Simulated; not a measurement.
# W3N: the cost of one run

Computed with an electronic-structure code (DFT PBE, scalar-relativistic, plane waves, PAW, unless a step's input says otherwise).

6 further runs of the same task are left out: 1 that didn't finish, 5 set aside as unsound or not needed.

### 1 Starting point

It takes space group Fm-3m (No. 225, cubic). The conventional cell has a = 4.037 Å, b = 4.037 Å, c = 4.037 Å, α = 90.00°, β = 90.00°, γ = 90.00°. W (site symmetry m-3m) has 12 W at 2.85 Å as nearest neighbours.

Structure file:

```xyz
1
Lattice="0.0000 2.0185 2.0185 2.0185 0.0000 2.0185 2.0185 2.0185 0.0000" Properties=species:S:1:pos:R:3 pbc="T T T"
W     0.0000    0.0000    0.0000
```

It is the result of an earlier relaxation at this level (volume 16.45 Å³/atom; gap on the mesh: none (metal)).

### 2 Setting up the map

Atoms count from 1 in the order of the input.

N is moved over the surface cell; relaxed at each place: the height of the adsorbate's atoms; substrate rigid; the origin of the map has the adsorbate above W3.

The axes are (1) position of N4 along the first surface vector, from above W3: 6 values from 0.000 to 0.833, periodic; (2) position of N4 along the second surface vector, from above W3: 6 values from 0.000 to 0.833, periodic.

Relaxed at each point: the height of the adsorbate's atoms; substrate rigid. Points are written as (first, second).

The two vectors of the plane (Å): (2.855, 0.000, 0.000); (-1.427, 2.472, 0.000).

### 3 The run at (0/6, 0/6) of the map's two axes

The input, input.yaml:

```yaml
crystal:
  lattice:
    - [2.8545944802, 0.0, 0.0]
    - [-1.4272972401, 2.4721513374, 0.0]
    - [0.0, 0.0, 20.1971108389]
  atoms:
    - { symbol: W, position: [0.6666666667, 0.3333333333, 0.1980481284] }
    - { symbol: W, position: [0.3333333333, 0.6666666667, 0.3143337985] }
    - { symbol: W, position: [0.0, 0.0, 0.430611631] }
    - { symbol: "N", position: [0.0, 0.0, 0.546469786] }
basis:
  ecutwfc: 420
kpoints:
  mp_grid: { grid: [9, 9, 1] }
hamiltonian:
  xc: pbe
scf:
  occupations: { method: gaussian, width: 0.1 }
output:
  forces: true
  eigenvalues: true
  write_density: true
  write_potential: true
  elf: true
  volumetric_format: npy
relax:
  adjacent_minimum: "off"
  f_tol: 0.025
  max_steps: 16
  constraints: [{ sites: [0, 1, 2] }, { sites: [3], fix: xy }]
efield:
  axis: 3
  dipole_correction: true
  ramp_width: 0.04
```

Launch:

```sh
> dft run input.yaml --threads 1 --pin off --max-ram 3072MiB --backend cpu --events-out ev --progress --plain --runs-dir out
```

**Question.** How long does this run take on 1 thread of Intel Xeon Platinum 8259CL at 2.50GHz (Skylake/Cascade Lake), shared host, and how much memory does it need?

About 41 s, with a peak of 0.4 GiB.
